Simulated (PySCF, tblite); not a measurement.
# C₂H₁₂O₂Si₄: infrared bands, NMR shifts and electronic excitations in gas and solvents, part 3 of 3

tblite 0.8.0 and PySCF 2.14.0. Atoms count from 0. The steps go on from the part before.

## Step 8: Nuclear shieldings: PBE0/pcSseg-1 in chloroform

The job: settings as JSON, then the geometry in Å.

```
{"job": {"kind": "nmr", "xc": "PBE0", "basis": "pcSseg-1", "solvent": "chloroform", "pop": true}, "charge": 0, "multiplicity": 1}
C      2.066789    -1.871702    -0.860990
C      1.285878    -0.685025    -0.395541
O      1.289073    -0.246130     0.735769
O      0.556915    -0.110224    -1.346768
Si    -0.352012     1.277082    -0.795767
Si     1.116805     2.856502     0.126242
Si    -1.960789     0.513685     0.728896
Si    -2.298554    -1.766944     0.301766
H      2.807725    -1.546879    -1.606754
H      2.572225    -2.343906    -0.011852
H      1.396021    -2.586476    -1.358194
H     -0.980066     1.729157    -2.071613
H      2.494320     2.614033    -0.403419
H      0.693571     4.237650    -0.267797
H      1.116173     2.759031     1.614118
H     -3.245178     1.252851     0.504745
H     -1.517570     0.741723     2.136908
H     -0.999714    -2.499686     0.411838
H     -3.268343    -2.369244     1.267154
H     -2.826292    -1.937603    -1.086904
```

Level: GIAO PBE0/pcSseg-1 NMR shielding, non-relativistic, IEF-PCM chloroform.

What it wrote:

```text
coarse grid: 18280 points
cycle   1  E = -1390.8777725389  dE =  4.874e-01  |g| = 9.073e-01  |ddm| = 3.957e+00
cycle   2  E = -1390.6172912257  dE =  2.605e-01  |g| = 1.501e+00  |ddm| = 1.605e+00
cycle   3  E = -1391.0203453204  dE = -4.031e-01  |g| = 2.009e-01  |ddm| = 1.117e+00
cycle   4  E = -1391.0268446894  dE = -6.499e-03  |g| = 8.169e-02  |ddm| = 1.778e-01
cycle   5  E = -1391.0279186951  dE = -1.074e-03  |g| = 2.034e-02  |ddm| = 5.957e-02
cycle   6  E = -1391.0280069024  dE = -8.821e-05  |g| = 3.361e-03  |ddm| = 1.708e-02
cycle   7  E = -1391.0280093951  dE = -2.493e-06  |g| = 5.123e-04  |ddm| = 3.076e-03
final grid: 157000 points
cycle   8  E = -1391.0928979300  dE = -1.042e-05  |g| = 1.202e-02  |ddm| = 2.174e-02
cycle   9  E = -1391.0928586542  dE =  3.928e-05  |g| = 1.910e-02  |ddm| = 1.834e-02
cycle  10  E = -1391.0929223642  dE = -6.371e-05  |g| = 1.673e-03  |ddm| = 1.170e-02
cycle  11  E = -1391.0929228266  dE = -4.624e-07  |g| = 5.027e-04  |ddm| = 1.301e-03
cycle  12  E = -1391.0929228684  dE = -4.187e-08  |g| = 1.042e-04  |ddm| = 3.767e-04
cycle  13  E = -1391.0929228709  dE = -2.444e-09  |g| = 1.891e-05  |ddm| = 9.389e-05
cycle  14  E = -1391.0929228710  dE = -7.230e-11  |g| = 3.886e-06  |ddm| = 2.003e-05
converged SCF energy = -1391.0929228710

GIAO shielding tensors (ppm)
atom      isotropic    diamagn.    paramagn.     s11        s22        s33       span
  0 C      161.951     249.230     -87.279    143.639    149.339    192.875     49.237
  1 C        0.869     255.185    -254.316    -92.706     15.623     79.690    172.396
  2 O     -121.255     408.309    -529.564   -363.462   -230.589    230.284    593.745
  3 O      121.193     405.565    -284.372    -30.033    183.122    210.490    240.523
  4 Si     355.817     881.796    -525.979    267.426    345.059    454.966    187.540
  5 Si     446.132     880.731    -434.599    426.517    447.732    464.146     37.629
  6 Si     455.661     882.970    -427.309    440.805    455.268    470.909     30.104
  7 Si     457.794     881.094    -423.300    453.761    455.333    464.289     10.528
  8 H       28.831      27.068       1.763     25.131     27.214     34.147      9.017
  9 H       29.307      28.065       1.242     25.179     27.621     35.120      9.941
 10 H       28.875      28.923      -0.048     25.149     28.302     33.175      8.026
 11 H       26.046      30.467      -4.421     23.516     24.255     30.365      6.849
 12 H       27.584      29.236      -1.652     23.988     26.335     32.429      8.440
 13 H       27.707      28.701      -0.994     24.501     25.055     33.565      9.064
 14 H       27.445      29.766      -2.320     24.050     26.563     31.722      7.671
 15 H       27.801      30.242      -2.441     24.497     25.224     33.682      9.186
 16 H       27.598      31.073      -3.475     24.109     26.131     32.552      8.443
 17 H       27.942      31.207      -3.265     23.600     28.198     32.029      8.429
 18 H       27.587      28.755      -1.168     24.081     24.844     33.835      9.754
 19 H       27.728      29.767      -2.039     24.531     25.759     32.894      8.363
```

It took 93 s on 1 thread of Arm Neoverse N1, shared host; peak memory 1.3 GiB.

In short: δ C1 184.3, C0 23.2, O2 462.2, O3 219.8, H11 5.20, H12 3.67 ppm (means over like atoms).

## Step 9: Shielding tensors: PBE0/pcSseg-1 in methanol

Settings changed since step 8:

```diff
@@ -1,2 +1,2 @@
-{"job": {"kind": "nmr", "xc": "PBE0", "basis": "pcSseg-1", "solvent": "chloroform", "pop": true}, "charge": 0, "multiplicity": 1}
+{"job": {"kind": "nmr", "xc": "PBE0", "basis": "pcSseg-1", "solvent": "methanol", "pop": false}, "charge": 0, "multiplicity": 1}
 C      2.066789    -1.871702    -0.860990
```

With the program's defaults for keys left out, this is: GIAO PBE0/pcSseg-1 NMR shielding, non-relativistic, IEF-PCM methanol.

What it wrote:

```text
coarse grid: 18280 points
cycle   1  E = -1390.8814533773  dE =  4.839e-01  |g| = 9.037e-01  |ddm| = 3.956e+00
cycle   2  E = -1390.6365461315  dE =  2.449e-01  |g| = 1.473e+00  |ddm| = 1.556e+00
cycle   3  E = -1391.0234259902  dE = -3.869e-01  |g| = 1.822e-01  |ddm| = 1.069e+00
cycle   4  E = -1391.0286447017  dE = -5.219e-03  |g| = 7.883e-02  |ddm| = 1.612e-01
cycle   5  E = -1391.0296436661  dE = -9.990e-04  |g| = 1.963e-02  |ddm| = 5.681e-02
cycle   6  E = -1391.0297249894  dE = -8.132e-05  |g| = 3.177e-03  |ddm| = 1.630e-02
cycle   7  E = -1391.0297271980  dE = -2.209e-06  |g| = 4.758e-04  |ddm| = 2.877e-03
final grid: 157000 points
cycle   8  E = -1391.0946161787  dE = -1.070e-05  |g| = 1.195e-02  |ddm| = 2.172e-02
cycle   9  E = -1391.0945786551  dE =  3.752e-05  |g| = 1.882e-02  |ddm| = 1.809e-02
cycle  10  E = -1391.0946404194  dE = -6.176e-05  |g| = 1.520e-03  |ddm| = 1.141e-02
cycle  11  E = -1391.0946407939  dE = -3.745e-07  |g| = 4.854e-04  |ddm| = 1.171e-03
cycle  12  E = -1391.0946408327  dE = -3.880e-08  |g| = 1.045e-04  |ddm| = 3.593e-04
cycle  13  E = -1391.0946408351  dE = -2.398e-09  |g| = 1.923e-05  |ddm| = 9.356e-05
cycle  14  E = -1391.0946408352  dE = -7.822e-11  |g| = 3.851e-06  |ddm| = 2.155e-05
converged SCF energy = -1391.0946408352

GIAO shielding tensors (ppm)
atom      isotropic    diamagn.    paramagn.     s11        s22        s33       span
  0 C      161.835     249.190     -87.355    143.601    148.700    193.203     49.602
  1 C        0.027     255.063    -255.035    -92.884     13.262     79.704    172.589
  2 O     -114.179     408.639    -522.818   -353.307   -221.318    232.088    585.394
  3 O      121.176     405.661    -284.486    -30.493    184.703    209.317    239.810
  4 Si     355.478     881.786    -526.308    267.109    344.806    454.518    187.409
  5 Si     445.793     880.741    -434.948    426.079    447.234    464.066     37.987
  6 Si     455.261     882.966    -427.705    440.489    454.736    470.558     30.068
  7 Si     457.901     881.103    -423.203    454.140    455.234    464.327     10.187
  8 H       28.750      26.933       1.818     25.037     27.104     34.110      9.073
  9 H       29.299      28.004       1.295     25.163     27.604     35.130      9.967
 10 H       28.802      28.803      -0.000     25.067     28.201     33.139      8.072
 11 H       26.025      30.436      -4.411     23.484     24.224     30.369      6.885
 12 H       27.577      29.244      -1.668     23.993     26.319     32.418      8.425
 13 H       27.686      28.701      -1.015     24.475     25.032     33.551      9.075
 14 H       27.511      29.861      -2.350     24.138     26.639     31.756      7.618
 15 H       27.769      30.230      -2.462     24.460     25.186     33.660      9.201
 16 H       27.653      31.150      -3.497     24.179     26.206     32.575      8.396
 17 H       27.928      31.189      -3.261     23.586     28.185     32.013      8.428
 18 H       27.597      28.768      -1.171     24.093     24.856     33.840      9.747
 19 H       27.724      29.772      -2.048     24.517     25.759     32.897      8.380
```

Run time: 86 s. Hardware: 1 thread of Arm Neoverse N1, shared host; peak memory 1.3 GiB.

In short: δ C1 185.4, C0 23.6, O2 457.2, O3 221.8, H11 5.21, H12 3.65 ppm (means over like atoms).

## Step 10: Side by side: NMR shifts

Shifts (ppm) of some atoms, chosen among heavy atoms and hydrogens apart, with basis size and wall time:

```
                        run   H11   H15     O2     O3    Si5     Si6     Si7  functions  time
              PBE0/pcSseg-1  5.19  3.43  472.8  214.3  -94.7  -104.5  -105.6        224  94 s
                HF/pcSseg-1  4.72  3.07  438.2  169.4  -83.6   -92.5   -91.8        224  49 s
PBE0/pcSseg-1 in chloroform  5.20  3.45  462.2  219.8  -94.3  -103.8  -105.9        224  93 s
  PBE0/pcSseg-1 in methanol  5.21  3.47  457.2  221.8  -94.0  -103.5  -106.1        224  86 s
```

The continuum's effect on the ground state:

```
   solvent      ε  polarisation energy (Eh)  μ (D)
chloroform   4.71                   -0.0047   1.78
  methanol  32.61                   -0.0069   1.96
```

## Step 11: What came out

This closing draws on all 3 parts.

| quantity | value |
| --- | --- |
| strongest single infrared mode (GFN2-xTB) | 776 cm⁻¹, 794 km/mol |
| zero-point energy (GFN2-xTB) | 76.8 kcal/mol |
| point group | C1 |
| rotational constants (main isotopes) | 1.14, 0.76, 0.53 GHz |
| 13C shifts against TMS (PBE0/pcSseg-1) | 181.4, 22.3 ppm |
| 1H shifts against TMS (PBE0/pcSseg-1, means over atoms taken as alike) | 5.19, 3.73, 3.71, 3.51, 3.43, 2.11 ppm |
| 17O shifts against H2O (PBE0/pcSseg-1) | 472.8, 214.3 ppm |
| 29Si shifts against TMS (PBE0/pcSseg-1) | -4.6, -94.7, -104.5, -105.6 ppm |
| lowest singlet (wB97X-D/def2-SVPD) | 5.78 eV (215 nm), f = 0.143 |
| lowest triplet | 5.10 eV |
| vertical ionisation energy (ΔSCF) | 9.30 eV |
| range of the shift of O2 (PBE0/pcSseg-1 runs) | 457.2 to 472.8 ppm |

Relaxing lowered the energy by 1.130 eV in 169 steps; the close pair that moved most is Si4–Si6, from 2.199 to 2.325 Å (GFN2-xTB). The lowest mode is imaginary (62i cm⁻¹), so the xTB geometry is not a minimum. The strongest single mode, at 776 cm⁻¹, is carried by H14, H13, H12. Unscaled tight-binding wavenumbers are off by several per cent, some by more. Its intensities can rank the bands wrongly. Relaxing lowered the energy by 0.432 eV in 30 steps; the close pair that moved most is Si7–H17, from 1.445 to 1.495 Å (PBE0/def2-SVP). At PBE0/pcSseg-1: Shielding is most anisotropic at O2 (span 614 ppm, paramagnetic term -546 ppm). The first singlet state (HOMO→LUMO 0.88) lies at 5.78 eV and is bright. The lowest triplet lies 0.68 eV below the lowest singlet (triplets in Tamm-Dancoff, singlets in full TDDFT). The orbital energy would give 9.33 eV for ionisation, ΔSCF gives 9.30 eV. At one level, PBE0/pcSseg-1: Across the 3 runs the shift of O2 moves most, between 457.2 (PBE0/pcSseg-1 in methanol) and 472.8 ppm (PBE0/pcSseg-1). The continuum holds electrostatics alone: no hydrogen bonds to the solvent, and the gas-phase geometry is kept.
